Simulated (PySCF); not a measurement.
# PBE0/6-31G(d) (spherical functions) run of C2H6BOS− (SMILES O=S1C[BH2-]C1)

Aim: the vertical singlet–triplet gap of C2H6BOS− at PBE0/6-31G* (spherical functions), from 2 runs. 

Program for the calculation: PySCF 2.14.0.

### Step 1. The system as given

C2H6BOS−: 11 atoms, total charge -1, spin state singlet. As SMILES, `O=S1C[BH2-]C1`. The shape is that of a GFN2-xTB optimisation.

Bond lengths: O1–S2 1.503 Å, S2–C3 1.827 Å, C3–B4 1.655 Å, S2–C5 1.827 Å, B4–C5 1.655 Å, C3–H6 1.094 Å, C3–H7 1.090 Å, B4–H8 1.210 Å, B4–H9 1.211 Å, C5–H10 1.094 Å, C5–H11 1.090 Å. Some angles: O1–S2–C3 110.8°, O1–S2–C5 110.8°, C3–S2–C5 80.8°, S2–C3–B4 89.7°, C3–B4–C5 91.3°, S2–C5–B4 89.7°, S2–C3–H6 111.3°, S2–C3–H7 107.5°, B4–C3–H6 122.1°, B4–C3–H7 115.3°.

### Step 2. The energy at PBE0/6-31G(d) (spherical functions)

calc.py reads:

```python
# O=S1C[BH2-]C1
from pyscf import gto, dft

mol = gto.Mole()
mol.atom = '''
O     -0.947603     4.479048    -1.398586
S      0.859788     2.300571    -1.173255
C      0.660743     0.860997     1.959419
B      0.356516    -1.954015     0.629695
C     -0.683949    -0.668377    -2.024955
H      2.299419     1.356540     3.117198
H     -1.035041     1.592926     2.871892
H      2.388444    -2.960917     0.330343
H     -1.122063    -3.359385     1.668571
H     -0.063495    -1.330613    -3.882575
H     -2.712759    -0.316756    -2.097747
'''
mol.max_memory = 1860
mol.charge = -1
mol.verbose = 3
mol.basis = '6-31g*'
mol.unit = 'bohr'
mol.build()

mf = dft.RKS(mol)
mf.xc = 'pbe0'
mf.grids.level = 4
mf.conv_tol = 1e-10
mf.kernel()
if not mf.converged:
    mf = mf.newton().run(mf.mo_coeff, mf.mo_occ)

etot = mf.e_tot
print('Final energy', etot)
```

On the command line:

```console
$ OMP_NUM_THREADS=1 python calc.py
```

Output:

```text
converged SCF energy = -577.693325809346
Final energy -577.6933258093461
```

It took 7.2 s on 1 thread of AMD EPYC 9R45 (Zen 5), shared host; peak memory 0.44 GiB.

### Step 3. The triplet, same level

geometry.xyz reads:

```xyz
11
C2H6BOS
O     -0.501450     2.370210    -0.740100
S      0.454980     1.217410    -0.620860
C      0.349650     0.455620     1.036880
B      0.188660    -1.034020     0.333220
C     -0.361930    -0.353690    -1.071560
H      1.216800     0.717850     1.649550
H     -0.547720     0.842940     1.519740
H      1.263910    -1.566850     0.174810
H     -0.593770    -1.777710     0.882970
H     -0.033600    -0.704130    -2.054570
H     -1.435530    -0.167620    -1.110080
```

input.py reads:

```python
from pyscf import gto, dft

mol = gto.M(
    atom='geometry.xyz',
    max_memory=1860,
    spin=2,
    basis='6-31g*',
    verbose=3,
    charge=-1,
)

mf = dft.UKS(mol)
mf.xc = 'pbe0'
mf.conv_tol = 1e-10
mf.grids.level = 4
mf.kernel()
if not mf.converged:
    mf = mf.newton().run(mf.mo_coeff, mf.mo_occ)

e_tot = mf.e_tot
print(f'total energy: {e_tot:.8f} hartree')
```

On the command line:

```console
$ OMP_NUM_THREADS=1 python input.py
```

Output:

```text
WARN: HOMO -0.0328338932827128 >= LUMO -0.281013864010812

WARN: HOMO 0.199784710805317 >= LUMO 0.145314909673623

WARN: HOMO 0.167249349826983 >= LUMO 0.0539706712202221

WARN: HOMO 0.149176751988728 >= LUMO 0.0464596639104129

WARN: HOMO 0.143568926090012 >= LUMO 0.0466714395327092

WARN: HOMO 0.146224477487272 >= LUMO 0.0507296594111253

WARN: HOMO 0.145509411341152 >= LUMO 0.0505384395072292

WARN: HOMO 0.145773437272559 >= LUMO 0.0510286496601764

WARN: HOMO 0.145612434334984 >= LUMO 0.0508539655721987

WARN: HOMO 0.145689430900097 >= LUMO 0.0508956100187987

WARN: HOMO 0.145683249519047 >= LUMO 0.0508846097943398

WARN: HOMO 0.145683170437948 >= LUMO 0.0508808792748838

WARN: HOMO 0.145684206409812 >= LUMO 0.0508813514745166

WARN: HOMO 0.145683890330183 >= LUMO 0.050881112863109

WARN: HOMO 0.145684000658625 >= LUMO 0.0508810264574504

WARN: HOMO 0.145683995777978 >= LUMO 0.0508811064601655

WARN: HOMO 0.145683854343046 >= LUMO 0.0508811000100717

WARN: HOMO 0.145684103663699 >= LUMO 0.0508814041048371

WARN: HOMO 0.145683627917819 >= LUMO 0.0508809456807615

WARN: HOMO 0.145684030040336 >= LUMO 0.0508812687743321

WARN: HOMO 0.145683985473647 >= LUMO 0.0508811869462851

WARN: HOMO 0.145683949245906 >= LUMO 0.0508810987592012

WARN: HOMO 0.145683997996839 >= LUMO 0.0508812675368606

converged SCF energy = -577.514119358757  <S^2> = 2.0084103  2S+1 = 3.0056016
total energy: -577.51411936 hartree
```

Wall time 19 s (1 thread of AMD EPYC 9R45 (Zen 5), shared host); peak memory 0.46 GiB.

### Step 4. Summary of results

At PBE0/6-31G* (spherical functions):

| quantity | value |
| --- | --- |
| singlet: total energy | -577.69333 Eh |
| singlet: HOMO energy | -0.80 eV |
| singlet: LUMO energy | 6.35 eV |
| singlet: HOMO–LUMO gap (to an unbound level, set by the basis) | 7.15 eV |
| triplet: total energy | -577.51412 Eh |
| triplet: HOMO energy (highest over α and β) | 3.96 eV |
| triplet: ⟨S²⟩ | 2.008 |
| vertical energy of the triplet above the singlet | 4.876 eV |

At this shape the triplet lies 4.88 eV (112 kcal/mol) above the singlet. For an anion a state so high probably lies above electron detachment. Mulliken charges (singlet) run from -0.71 on O1 to +0.67 on S2. Mulliken charges (triplet) run from -0.59 on C3 to +0.47 on S2; they depend strongly on the basis. The HOMO (triplet) lies at positive energy, 3.96 eV; only total energies tell whether the electron is bound.
